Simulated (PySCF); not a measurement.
# 3-methylcyclohexanone: a tour of settings, part 2 of 2

PySCF 2.14.0. Atoms count from 0. The steps go on from the part before.

## 5. NMR shieldings: PBE0/pcSseg-1 in tetrahydrofuran

The job: settings as JSON, then the geometry in Å.

```
{"job": {"kind": "nmr", "xc": "PBE0", "basis": "pcSseg-1", "solvent": "tetrahydrofuran", "pop": true}, "charge": 0, "multiplicity": 1}
C     -2.331335    -0.278369     0.311411
C     -0.940818     0.221626    -0.068795
C     -0.170491    -0.833160    -0.861596
C      1.209025    -0.314133    -1.250523
C      2.015266     0.064558    -0.005870
C      1.246588     1.062973     0.828033
O      1.698003     2.127450     1.166817
C     -0.146703     0.605358     1.187163
H     -2.258688    -1.170706     0.929951
H     -2.902226    -0.524661    -0.581015
H     -2.874989     0.482729     0.866141
H     -1.049945     1.116524    -0.691770
H     -0.067268    -1.738163    -0.257345
H     -0.731392    -1.094783    -1.761162
H      1.750880    -1.073641    -1.817362
H      1.101360     0.565753    -1.889264
H      2.981443     0.488494    -0.282746
H      2.187914    -0.827579     0.601226
H     -0.064212    -0.268530     1.838514
H     -0.657559     1.398938     1.735156
```

With the program's defaults for keys left out, this is: GIAO PBE0/pcSseg-1 NMR shielding, non-relativistic, IEF-PCM tetrahydrofuran.

Log:

```text
coarse grid: 16128 points
cycle   1  E = -348.5694476265  dE =  1.048e+00  |g| = 7.901e-01  |ddm| = 3.892e+00
cycle   2  E = -348.3344122966  dE =  2.350e-01  |g| = 1.383e+00  |ddm| = 1.873e+00
cycle   3  E = -348.6904520191  dE = -3.560e-01  |g| = 1.744e-01  |ddm| = 1.352e+00
cycle   4  E = -348.6972739122  dE = -6.822e-03  |g| = 4.700e-02  |ddm| = 1.721e-01
cycle   5  E = -348.6977618519  dE = -4.879e-04  |g| = 1.030e-02  |ddm| = 4.754e-02
cycle   6  E = -348.6977843375  dE = -2.249e-05  |g| = 3.245e-03  |ddm| = 1.018e-02
cycle   7  E = -348.6977865629  dE = -2.225e-06  |g| = 6.523e-04  |ddm| = 2.980e-03
final grid: 154128 points
cycle   8  E = -348.7592771022  dE = -4.621e-05  |g| = 1.373e-02  |ddm| = 3.957e-02
cycle   9  E = -348.7592020799  dE =  7.502e-05  |g| = 2.409e-02  |ddm| = 2.853e-02
cycle  10  E = -348.7593165200  dE = -1.144e-04  |g| = 2.622e-03  |ddm| = 1.888e-02
cycle  11  E = -348.7593179329  dE = -1.413e-06  |g| = 2.419e-04  |ddm| = 1.983e-03
cycle  12  E = -348.7593179449  dE = -1.204e-08  |g| = 9.338e-05  |ddm| = 3.358e-04
cycle  13  E = -348.7593179467  dE = -1.831e-09  |g| = 2.810e-05  |ddm| = 8.927e-05
cycle  14  E = -348.7593179469  dE = -1.831e-10  |g| = 3.507e-06  |ddm| = 2.411e-05
converged SCF energy = -348.7593179469

GIAO shielding tensors (ppm)
atom      isotropic    diamagn.    paramagn.     s11        s22        s33       span
  0 C      162.093     245.853     -83.760    145.748    152.227    188.303     42.555
  1 C      146.977     247.390    -100.413    138.030    142.398    160.503     22.473
  2 C      149.524     248.750     -99.227    139.152    148.957    160.462     21.310
  3 C      156.028     247.473     -91.445    143.482    153.986    170.617     27.135
  4 C      141.647     251.495    -109.847    127.494    133.236    164.212     36.718
  5 C      -34.400     248.320    -282.720   -108.063   -100.519    105.383    213.447
  6 O     -292.357     398.440    -690.798   -824.717   -363.029    310.674   1135.391
  7 C      133.020     252.239    -119.220    113.149    128.688    157.222     44.072
  8 H       30.803      29.831       0.972     27.259     29.091     36.058      8.800
  9 H       30.389      29.178       1.212     25.977     27.984     37.207     11.230
 10 H       30.563      29.121       1.442     25.953     28.158     37.577     11.624
 11 H       30.000      32.958      -2.958     26.900     28.762     34.338      7.437
 12 H       30.392      32.264      -1.872     26.625     30.012     34.540      7.915
 13 H       29.871      31.632      -1.761     25.171     29.141     35.303     10.132
 14 H       29.507      29.431       0.076     24.263     27.681     36.577     12.314
 15 H       30.004      30.870      -0.866     25.899     28.468     35.645      9.746
 16 H       29.501      29.484       0.017     25.625     27.940     34.938      9.313
 17 H       29.257      29.997      -0.740     26.265     27.733     33.774      7.508
 18 H       29.536      31.625      -2.089     27.018     28.664     32.926      5.908
 19 H       29.544      31.939      -2.395     25.566     28.946     34.121      8.555
```

Wall time 53 s (1 thread of Arm Neoverse N1, shared host); peak memory 1.1 GiB.

Shifts follow as δ = σ(reference) − σ, with reference shieldings (ppm) from runs at the same level and on the same kind of geometry: 1H TMS 31.70, 13C TMS 187.7, 17O H2O 343.0. The references are single molecules in the same continuum, so shifts against H2O, NH3, PH3, H3PO4 or CFCl3 are not on the usual liquid scales and can be off by tens of ppm. Atoms listed in one row are averaged.

| atoms | environment | σ (ppm) | δ (ppm) |
| --- | --- | --- | --- |
| C5 | ketone carbonyl carbon | -34.4 | 222.1 |
| C7 | sp3 CH2 α to a carbonyl | 133.0 | 54.7 |
| C4 | sp3 CH2 α to a carbonyl | 141.6 | 46.0 |
| C1 | sp3 CH in a ring | 147.0 | 40.7 |
| C2 | sp3 CH2 in a ring | 149.5 | 38.2 |
| C3 | sp3 CH2 in a ring | 156.0 | 31.7 |
| C0 | methyl carbon | 162.1 | 25.6 |
| H17 | hydrogen on an sp3 CH2 α to a carbonyl | 29.26 | 2.44 |
| H16 | hydrogen on an sp3 CH2 α to a carbonyl | 29.50 | 2.19 |
| H14 | hydrogen on an sp3 CH2 in a ring | 29.51 | 2.19 |
| H18 | hydrogen on an sp3 CH2 α to a carbonyl | 29.54 | 2.16 |
| H19 | hydrogen on an sp3 CH2 α to a carbonyl | 29.54 | 2.15 |
| H13 | hydrogen on an sp3 CH2 in a ring | 29.87 | 1.82 |
| H11 | hydrogen on an sp3 CH in a ring | 30.00 | 1.69 |
| H15 | hydrogen on an sp3 CH2 in a ring | 30.00 | 1.69 |
| H12 | hydrogen on an sp3 CH2 in a ring | 30.39 | 1.30 |
| H8, H9, H10 | hydrogen on a methyl carbon | 30.58 | 1.11 |
| O6 | ketone oxygen | -292.4 | 635.4 |

Charges from the same density, by scheme (e):

| atoms | Mulliken | IAO | Hirshfeld | ESP fit |
| --- | --- | --- | --- | --- |
| C0 | -0.19 | -0.42 | -0.12 | -0.69 |
| C1 | -0.40 | -0.09 | -0.01 | 0.49 |
| C2 | -0.18 | -0.26 | -0.07 | -0.30 |
| C3 | -0.21 | -0.25 | -0.06 | 0.08 |
| C4 | -0.21 | -0.32 | -0.08 | -0.24 |
| C5 | 0.21 | 0.41 | 0.17 | 0.61 |
| O6 | -0.41 | -0.46 | -0.28 | -0.57 |
| C7 | -0.15 | -0.32 | -0.08 | -0.42 |

Mayer bond orders: C0–C1 1.05, C1–C2 0.99, C2–C3 1.04, C3–C4 1.03, C4–C5 0.99, C5–O6 2.00, C5–C7 1.00, C7–C1 0.98.

Ring of atoms C1, C2, C3, C4, C5, C7: NICS(0) -0.8, NICS(1) -1.9, NICS(1)zz 2.2 ppm (means of both faces). The ring holds saturated atoms, so no π current runs round it: these values come from its σ bonds, any local π bonds and neighbouring rings, and say nothing of aromaticity.

## 6. NMR shieldings: BHandHLYP/3-21G

Settings changed since step 5:

```diff
@@ -1,2 +1,2 @@
-{"job": {"kind": "nmr", "xc": "PBE0", "basis": "pcSseg-1", "solvent": "tetrahydrofuran", "pop": true}, "charge": 0, "multiplicity": 1}
+{"job": {"kind": "nmr", "xc": "BHandHLYP", "basis": "3-21G", "pop": false, "scf": {"aux": "def2-universal-jkfit"}}, "charge": 0, "multiplicity": 1}
 C     -2.331335    -0.278369     0.311411
```

With the program's defaults for keys left out, this is: GIAO BHandHLYP/3-21G NMR shielding, non-relativistic, gas phase.

Log:

```text
final grid: 154128 points
cycle   1  E = -346.9450815587  dE =  1.281e+00  |g| = 7.636e-01  |ddm| = 4.189e+00
cycle   2  E = -346.8174739556  dE =  1.276e-01  |g| = 1.184e+00  |ddm| = 2.237e+00
cycle   3  E = -347.0767544696  dE = -2.593e-01  |g| = 7.009e-02  |ddm| = 1.577e+00
cycle   4  E = -347.0778953793  dE = -1.141e-03  |g| = 4.162e-02  |ddm| = 1.180e-01
cycle   5  E = -347.0783273263  dE = -4.319e-04  |g| = 5.988e-03  |ddm| = 7.450e-02
cycle   6  E = -347.0783371401  dE = -9.814e-06  |g| = 2.378e-03  |ddm| = 1.398e-02
cycle   7  E = -347.0783386844  dE = -1.544e-06  |g| = 5.253e-04  |ddm| = 6.248e-03
cycle   8  E = -347.0783387540  dE = -6.959e-08  |g| = 1.634e-04  |ddm| = 1.151e-03
cycle   9  E = -347.0783387605  dE = -6.491e-09  |g| = 2.696e-05  |ddm| = 2.145e-04
cycle  10  E = -347.0783387606  dE = -1.643e-10  |g| = 3.905e-06  |ddm| = 3.848e-05
converged SCF energy = -347.0783387606

GIAO shielding tensors (ppm)
atom      isotropic    diamagn.    paramagn.     s11        s22        s33       span
  0 C      185.568     243.624     -58.056    171.196    177.177    208.332     37.136
  1 C      176.856     231.543     -54.687    167.606    174.338    188.623     21.016
  2 C      177.504     236.337     -58.833    169.402    175.019    188.091     18.689
  3 C      183.483     237.238     -53.755    172.971    181.889    195.589     22.619
  4 C      171.594     241.777     -70.184    159.670    166.152    188.959     29.289
  5 C       20.673     237.286    -216.612    -60.068    -14.483    136.572    196.640
  6 O     -307.162     396.377    -703.539   -907.798   -370.432    356.745   1264.543
  7 C      164.226     240.216     -75.990    146.900    161.657    184.120     37.220
  8 H       32.375      29.110       3.265     28.649     30.641     37.836      9.187
  9 H       32.020      30.069       1.951     27.327     29.595     39.137     11.809
 10 H       32.144      30.247       1.897     27.381     29.701     39.350     11.969
 11 H       31.641      29.189       2.452     28.263     30.161     36.501      8.238
 12 H       32.070      28.473       3.597     28.052     31.688     36.471      8.419
 13 H       31.596      30.859       0.737     26.440     30.764     37.584     11.145
 14 H       31.360      30.734       0.626     25.774     29.269     39.038     13.265
 15 H       31.638      28.672       2.966     27.188     29.981     37.746     10.557
 16 H       31.192      32.049      -0.857     26.940     29.149     37.486     10.546
 17 H       31.085      28.228       2.857     28.265     29.099     35.890      7.625
 18 H       31.288      28.508       2.780     28.406     30.528     34.930      6.524
 19 H       31.172      31.928      -0.756     26.936     30.193     36.387      9.451
```

It took 17 s on 1 thread of Arm Neoverse N1, shared host; peak memory 0.64 GiB.

Key values: δ C5 188.6, C7 45.1, C4 37.7, C1 32.4, H17 2.42, H19 2.33 ppm.

## 7. Comparing the runs: electronic excitations

Excitations and ground-state properties, with basis size and wall time:

| run | lowest singlet (eV) | brightest (eV) | f | gap (eV) | α (Å³) | μ (D) | functions | time |
| --- | --- | --- | --- | --- | --- | --- | --- | --- |
| PBE0/IGLO-II | 4.33 | 4.33 | 0.000 | 6.60 | 11.70 | 3.24 | 248 | 57 s |
| PBE0/def2-SVPD in chloroform | 4.44 | 9.03 | 0.112 | 6.63 | 15.26 | 4.21 | 259 | 1.9 min |

## 8. Run by run: NMR shifts

Shifts (ppm) of some atoms, chosen among heavy atoms and hydrogens apart, means over like atoms, with basis size and wall time:

| run | C5 | C7 | C4 | C1 | C2 | H19 | H8 | functions | time |
| --- | --- | --- | --- | --- | --- | --- | --- | --- | --- |
| PBE0/pcSseg-1 in tetrahydrofuran | 222.1 | 54.7 | 46.0 | 40.7 | 38.2 | 2.15 | 1.11 | 196 | 53 s |
| BHandHLYP/3-21G | 188.6 | 45.1 | 37.7 | 32.4 | 31.8 | 2.33 | 1.32 | 96 | 17 s |

## 9. Results

This closing draws on all 2 parts.

| quantity | value |
| --- | --- |
| largest coupling of the table (OPBE/pcSseg-1) | 1J(C,H) C1–H11, 139.6 Hz |
| lowest singlet (PBE0/IGLO-II) | 4.33 eV (286 nm), f = 0.000 |
| 13C shifts against TMS (PBE0/pcSseg-1, tetrahydrofuran) | 222.1, 54.7, 46.0, 40.7, 38.2, 31.7, 25.6 ppm |
| 1H shifts against TMS (PBE0/pcSseg-1, tetrahydrofuran, means over atoms taken as alike) | 2.44, 2.19, 2.19, 2.16, 2.15, 1.82, 1.69, 1.69, 1.30, 1.11 ppm |
| 17O shifts against H2O (PBE0/pcSseg-1, tetrahydrofuran) | 635.4 ppm |
| range of the lowest singlet | 4.33 to 4.44 eV |
| range of the shift of C5 | 188.6 to 222.1 ppm |

What this shows: Single values in the summary come from the first sound run of each kind (OPBE/pcSseg-1; PBE0/IGLO-II; PBE0/pcSseg-1), which need not be the best level. In the run at OPBE/pcSseg-1, the largest coupling of the table is C1–H11, 139.6 Hz, of which the Fermi-contact term gives 137.8 Hz. Couplings across rotatable bonds belong to this one conformer; where others are populated, the observed values are averages. The lowest singlet, at 4.33 eV, is HOMO→LUMO 0.97 and is dark. C5 (ketone carbonyl carbon) lies farthest downfield among carbon, at 222.1 ppm; low-lying n→π* states of the double bond to the heteroatom give a large paramagnetic term (-283 ppm). At PBE0/pcSseg-1: The largest span, 1135 ppm, is at O6, where the paramagnetic term is -691 ppm. The lowest singlet runs from 4.33 eV (PBE0/IGLO-II) to 4.44 eV (PBE0/def2-SVPD in chloroform), while the orbital gap spans 6.60 to 6.63 eV. Some runs use the Tamm-Dancoff approximation and others full TDDFT, which shifts states apart from functional and basis. The lowest state need not be the same one in every run. The runs solved for a few states only, so the brightest column depends on that window. Each shift counts from a reference computed in the same medium, and that reference moves with the solvent too, so shifts and shieldings show the solvent's effect differently. Couplings from bases without tight functions are rough.
